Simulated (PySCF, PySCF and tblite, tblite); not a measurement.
# 2-amino-6-fluorobenzonitrile (C₇H₅FN₂): a path driven as rotation about a bond, and NMR exchange, part 2 of 2

PySCF and tblite. Atoms count from 0. The steps go on from the part before.

## 11. Shieldings, start: PBE0/cc-pVDZ

Job settings and geometry (Å):

```
{"job": {"kind": "nmr", "xc": "PBE0", "basis": "cc-pVDZ", "pop": false}, "charge": 0, "multiplicity": 1}
N      1.787331     2.688471    -1.214794
C      1.059733     1.886818    -0.833887
C      0.217486     0.866940    -0.348867
C      0.765066    -0.394205    -0.025989
N      2.084194    -0.643184    -0.239420
C     -0.088886    -1.384152     0.470704
C     -1.435026    -1.140430     0.636829
C     -1.984379     0.095142     0.318668
C     -1.150597     1.078101    -0.168090
F     -1.665480     2.281757    -0.476280
H      2.493361    -1.477113     0.141256
H      2.696292     0.120715    -0.469837
H      0.325366    -2.348885     0.722120
H     -2.074208    -1.920204     1.021173
H     -3.034668     0.298220     0.444501
```

Log:

```text
coarse grid: 13912 points
cycle   1  E = -478.4770057570  dE =  2.020e+00  |g| = 6.522e-01  |ddm| = 8.142e+00
cycle   2  E = -478.2691181829  dE =  2.079e-01  |g| = 1.181e+00  |ddm| = 2.825e+00
cycle   3  E = -478.5592528623  dE = -2.901e-01  |g| = 2.289e-01  |ddm| = 1.783e+00
cycle   4  E = -478.5707130594  dE = -1.146e-02  |g| = 5.918e-02  |ddm| = 3.763e-01
cycle   5  E = -478.5713075706  dE = -5.945e-04  |g| = 2.299e-02  |ddm| = 1.079e-01
cycle   6  E = -478.5714338645  dE = -1.263e-04  |g| = 4.852e-03  |ddm| = 4.081e-02
cycle   7  E = -478.5714388228  dE = -4.958e-06  |g| = 1.728e-03  |ddm| = 9.783e-03
final grid: 138904 points
cycle   8  E = -478.5863402556  dE = -3.810e-05  |g| = 7.421e-03  |ddm| = 7.322e-02
cycle   9  E = -478.5863342908  dE =  5.965e-06  |g| = 9.496e-03  |ddm| = 2.899e-02
cycle  10  E = -478.5863535417  dE = -1.925e-05  |g| = 1.678e-03  |ddm| = 1.619e-02
cycle  11  E = -478.5863540770  dE = -5.353e-07  |g| = 5.221e-04  |ddm| = 3.083e-03
cycle  12  E = -478.5863541314  dE = -5.444e-08  |g| = 2.041e-04  |ddm| = 8.744e-04
cycle  13  E = -478.5863541395  dE = -8.069e-09  |g| = 6.360e-05  |ddm| = 3.086e-04
cycle  14  E = -478.5863541404  dE = -9.212e-10  |g| = 2.023e-05  |ddm| = 1.189e-04
converged SCF energy = -478.5863541404

GIAO shielding tensors (ppm)
atom      isotropic    diamagn.    paramagn.     s11        s22        s33       span
  0 N      -27.345     344.316    -371.661   -185.646   -118.651    222.262    407.907
  1 C       90.143     265.315    -175.173    -10.462     -9.527    290.417    300.878
  2 C      112.306     259.491    -147.185     64.356    107.708    164.854    100.498
  3 C       49.350     254.462    -205.112    -29.689     14.827    162.911    192.599
  4 N      198.131     312.709    -114.578    153.563    195.613    245.218     91.654
  5 C       93.042     256.648    -163.606     15.247     85.437    178.442    163.195
  6 C       65.032     254.201    -189.169    -35.992     45.830    185.260    221.252
  7 C       95.215     258.179    -162.964     23.143     81.555    180.947    157.804
  8 C       31.709     248.676    -216.968    -48.482     40.695    102.913    151.394
  9 F      290.438     468.989    -178.550    203.125    288.329    379.862    176.737
 10 H       28.011      31.408      -3.397     21.435     26.642     35.955     14.520
 11 H       27.297      32.742      -5.445     19.870     28.200     33.821     13.951
 12 H       25.570      32.156      -6.586     21.896     25.656     29.160      7.264
 13 H       24.499      29.657      -5.158     21.735     24.597     27.166      5.431
 14 H       25.509      29.612      -4.103     22.293     26.057     28.176      5.883
```

Run time: 63 s. Hardware: 1 thread of Intel Xeon at 2.50GHz, shared host; peak memory 0.77 GiB.

In short: HOMO -6.44 eV, LUMO -1.16 eV; dipole 5.10 D.

## 12. Single-point energy: PBE0/cc-pVDZ

Job settings and geometry (Å):

```
{"job": {"kind": "sp", "xc": "PBE0", "basis": "cc-pVDZ", "pop": false}, "charge": 0, "multiplicity": 1}
N      1.668586     2.747936    -1.419129
C      0.973436     1.954722    -0.970355
C      0.178234     0.930509    -0.409657
C      0.782050    -0.284073    -0.028317
N      2.172406    -0.528394    -0.184238
C     -0.008114    -1.282353     0.520957
C     -1.369429    -1.096443     0.695214
C     -1.973374     0.093325     0.323946
C     -1.194174     1.093069    -0.223910
F     -1.772514     2.250531    -0.586783
H      2.719755     0.157418     0.328806
H      2.446921    -0.445456    -1.159381
H      0.468000    -2.205801     0.807769
H     -1.968027    -1.884839     1.124342
H     -3.031254     0.257331     0.451445
```

Log:

```text
coarse grid: 13912 points
cycle   1  E = -478.4601754833  dE =  1.958e+00  |g| = 6.735e-01  |ddm| = 8.060e+00
cycle   2  E = -478.2208477248  dE =  2.393e-01  |g| = 1.248e+00  |ddm| = 2.938e+00
cycle   3  E = -478.5474003272  dE = -3.266e-01  |g| = 2.274e-01  |ddm| = 1.860e+00
cycle   4  E = -478.5583704900  dE = -1.097e-02  |g| = 6.499e-02  |ddm| = 3.812e-01
cycle   5  E = -478.5591139780  dE = -7.435e-04  |g| = 2.384e-02  |ddm| = 1.157e-01
cycle   6  E = -478.5592522789  dE = -1.383e-04  |g| = 5.757e-03  |ddm| = 4.251e-02
cycle   7  E = -478.5592595696  dE = -7.291e-06  |g| = 1.950e-03  |ddm| = 1.129e-02
final grid: 138904 points
cycle   8  E = -478.5739320860  dE = -3.818e-05  |g| = 7.150e-03  |ddm| = 7.593e-02
cycle   9  E = -478.5739257944  dE =  6.292e-06  |g| = 9.309e-03  |ddm| = 2.854e-02
cycle  10  E = -478.5739442236  dE = -1.843e-05  |g| = 1.743e-03  |ddm| = 1.580e-02
cycle  11  E = -478.5739447963  dE = -5.726e-07  |g| = 6.321e-04  |ddm| = 3.201e-03
cycle  12  E = -478.5739448785  dE = -8.228e-08  |g| = 1.906e-04  |ddm| = 9.776e-04
cycle  13  E = -478.5739448855  dE = -6.910e-09  |g| = 6.700e-05  |ddm| = 3.283e-04
cycle  14  E = -478.5739448865  dE = -1.056e-09  |g| = 2.020e-05  |ddm| = 1.268e-04
cycle  15  E = -478.5739448866  dE = -9.936e-11  |g| = 5.562e-06  |ddm| = 3.766e-05
converged SCF energy = -478.5739448866
```

It took 39 s on 1 thread of Intel Xeon at 2.50GHz, shared host; peak memory 0.62 GiB.

In short: HOMO -7.64 eV, LUMO -1.58 eV; dipole 3.78 D.

Single-point energy, saddle of leg 1: PBE0/cc-pVDZ:

Job settings and geometry (Å):

```
{"job": {"kind": "sp", "xc": "PBE0", "basis": "cc-pVDZ", "pop": false}, "charge": 0, "multiplicity": 1}
N      1.639427     2.757661    -1.417704
C      1.008651     1.917890    -0.961891
C      0.207612     0.894898    -0.400604
C      0.784798    -0.322989    -0.013033
N      2.184144    -0.477168    -0.207092
C     -0.025761    -1.310672     0.535655
C     -1.384279    -1.104506     0.701184
C     -1.964781     0.094262     0.321995
C     -1.164628     1.078554    -0.223433
F     -1.724712     2.242098    -0.592109
H      2.382940    -1.259289    -0.822597
H      2.657232    -0.652911     0.673468
H      0.417827    -2.250000     0.834855
H     -1.997701    -1.882565     1.128828
H     -3.020768     0.274739     0.442477
```

Log:

```text
coarse grid: 13912 points
cycle   1  E = -478.4566513989  dE =  1.963e+00  |g| = 6.690e-01  |ddm| = 8.077e+00
cycle   2  E = -478.2368205209  dE =  2.198e-01  |g| = 1.213e+00  |ddm| = 2.953e+00
cycle   3  E = -478.5428658365  dE = -3.060e-01  |g| = 2.412e-01  |ddm| = 1.843e+00
cycle   4  E = -478.5553124214  dE = -1.245e-02  |g| = 6.371e-02  |ddm| = 4.063e-01
cycle   5  E = -478.5560375941  dE = -7.252e-04  |g| = 2.283e-02  |ddm| = 1.109e-01
cycle   6  E = -478.5561583059  dE = -1.207e-04  |g| = 5.569e-03  |ddm| = 4.109e-02
cycle   7  E = -478.5561648426  dE = -6.537e-06  |g| = 1.961e-03  |ddm| = 1.091e-02
final grid: 138904 points
cycle   8  E = -478.5705831164  dE = -3.531e-05  |g| = 7.755e-03  |ddm| = 7.122e-02
cycle   9  E = -478.5705738756  dE =  9.241e-06  |g| = 1.046e-02  |ddm| = 3.138e-02
cycle  10  E = -478.5705972208  dE = -2.335e-05  |g| = 1.813e-03  |ddm| = 1.782e-02
cycle  11  E = -478.5705978590  dE = -6.382e-07  |g| = 6.548e-04  |ddm| = 3.283e-03
cycle  12  E = -478.5705979478  dE = -8.885e-08  |g| = 1.976e-04  |ddm| = 1.021e-03
cycle  13  E = -478.5705979554  dE = -7.554e-09  |g| = 6.960e-05  |ddm| = 3.410e-04
cycle  14  E = -478.5705979566  dE = -1.158e-09  |g| = 2.005e-05  |ddm| = 1.322e-04
cycle  15  E = -478.5705979567  dE = -9.834e-11  |g| = 5.622e-06  |ddm| = 3.798e-05
converged SCF energy = -478.5705979567
```

It took 38 s on 1 thread of Intel Xeon at 2.50GHz, shared host; peak memory 0.62 GiB.

Key values: HOMO -7.59 eV, LUMO -1.41 eV; dipole 6.13 D.

## 13. Second level: PBE0/cc-pVDZ + D3(BJ)

Job settings and geometry (Å):

```
{"job": {"smiles": "N#Cc1c(N)cccc1F", "charge": 0, "mult": 1, "motion": "rotation", "what": "aryl amine", "atoms": [3, 4], "drives": [{"terms": [["t", [2, 3, 4, 10], 0.25], ["t", [2, 3, 4, 11], 0.25], ["t", [5, 3, 4, 10], 0.25], ["t", [5, 3, 4, 11], 0.25]], "by": 180, "n": 12}], "flip": [3, 4], "study": "path", "level": {"kind": "nmr", "xc": "PBE0", "basis": "cc-pVDZ", "wide": true}, "fields": [200, 600, 800], "first": 5, "seed": 741, "kind": "pathvar"}, "charge": 0, "multiplicity": 1}
N      1.787331     2.688471    -1.214794
C      1.059733     1.886818    -0.833887
C      0.217486     0.866940    -0.348867
C      0.765066    -0.394205    -0.025989
N      2.084194    -0.643184    -0.239420
C     -0.088886    -1.384152     0.470704
C     -1.435026    -1.140430     0.636829
C     -1.984379     0.095142     0.318668
C     -1.150597     1.078101    -0.168090
F     -1.665480     2.281757    -0.476280
H      2.493361    -1.477113     0.141256
H      2.696292     0.120715    -0.469837
H      0.325366    -2.348885     0.722120
H     -2.074208    -1.920204     1.021173
H     -3.034668     0.298220     0.444501
```

Log:

```text
stationary points (kcal/mol above the start)
  n  kind          group   xTB      DFT    lowest mode
  0  minimum      C1       0.00     0.00      92.5
  1  saddle       Cs      12.13     9.95    -398.5
  2  saddle       Cs      10.49     7.75    -379.0
  3  minimum      C1      -0.00     0.00      92.5

GFN2-xTB energies: T/K, barrier G, reaction G (kcal/mol), k forward, k back (1/s)
 150.00    10.27    -0.00    0.00347    0.00343
 200.00    10.30    -0.00       23.5       23.2
 250.00    10.36    -0.00   4.72e+03   4.68e+03
 298.15    10.45    -0.00   1.46e+05   1.45e+05
 350.00    10.56    -0.01   2.05e+06   2.04e+06
 400.00    10.68    -0.01   1.38e+07   1.37e+07
 500.00    10.98    -0.01   1.99e+08   1.97e+08

BP86/pcSseg-1 + D3(BJ) energies: T/K, barrier G, reaction G (kcal/mol), k forward, k back (1/s)
 150.00     8.10    -0.00       4.86       4.81
 200.00     8.14    -0.00   5.32e+03   5.27e+03
 250.00     8.20    -0.00   3.56e+05   3.53e+05
 298.15     8.29    -0.00   5.39e+06   5.34e+06
 350.00     8.40    -0.01   4.36e+07   4.32e+07
 400.00     8.52    -0.01   1.96e+08   1.95e+08
 500.00     8.82    -0.01   1.62e+09   1.61e+09

PBE0/cc-pVDZ + D3(BJ) energies: T/K, barrier G, reaction G (kcal/mol), k forward, k back (1/s)
 150.00     7.53    -0.00       33.6       33.2
 200.00     7.56    -0.00   2.27e+04   2.25e+04
 250.00     7.63    -0.00   1.14e+06   1.13e+06
 298.15     7.71    -0.00   1.42e+07   1.41e+07
 350.00     7.82    -0.01   9.98e+07   9.91e+07
 400.00     7.94    -0.01   4.05e+08   4.02e+08
 500.00     8.24    -0.01    2.9e+09   2.88e+09
```

It took 9 min on 1 thread of Intel Xeon at 2.50GHz, shared host; peak memory 0.77 GiB. This counts the runs that the step sums up.

Barriers by level (kcal/mol; entropies in cal/(mol K)). Zero-point and thermal terms come from xTB in every row. ΔG‡ leaves symmetry out; the rate counts one path and all 2 saddles; effective ΔG‡, where given, is the barrier that would give that rate by Eyring's equation alone:

| level | ΔE‡ | with zero-point | ΔH‡ | ΔS‡ | ΔG‡ (298 K) | ΔE of reaction | k at 298 K (1/s) | effective ΔG‡ |
| --- | --- | --- | --- | --- | --- | --- | --- | --- |
| GFN2-xTB | 10.49 | 10.25 | 9.88 | -1.9 | 10.45 | 0.00 | 1.5e+05 | 10.41 |
| BP86/pcSseg-1 + D3(BJ) | 8.33 | 8.09 | 7.72 | -1.9 | 8.29 | 0.00 | 5.4e+06 | 8.27 |
| PBE0/cc-pVDZ + D3(BJ) | 7.75 | 7.52 | 7.14 | -1.9 | 7.71 | 0.00 | 1.4e+07 | 7.69 |

## 14. Outcome

The summary covers parts 1 to 2.

| quantity | value |
| --- | --- |
| barrier (BP86/pcSseg-1 + D3(BJ)) | ΔE‡ 8.3, ΔG‡(298 K) 8.3 kcal/mol |
| barrier (GFN2-xTB) | ΔE‡ 10.5 kcal/mol |
| rate at 298 K | 5.4e+06 s⁻¹ |
| end of the path | the start, renumbered or mirrored |
| coalescence of 1H H10 | 186 K at 800 MHz |

What this shows: The barrier is 8.3 kcal/mol at the DFT level (xTB: 10.5); with thermal terms and the count of paths the DFT value gives a rate of 5.4e+06 s⁻¹ at 298 K. An error of 1.4 kcal/mol changes that rate tenfold. The 1H lines of H10 and its partners, 520 Hz apart at 800 MHz, merge at 186 K, so by this path alone the exchange at 298 K is fast for them; other paths were not followed. PBE0/cc-pVDZ + D3(BJ) moves the barrier from 8.3 to 7.8 kcal/mol.
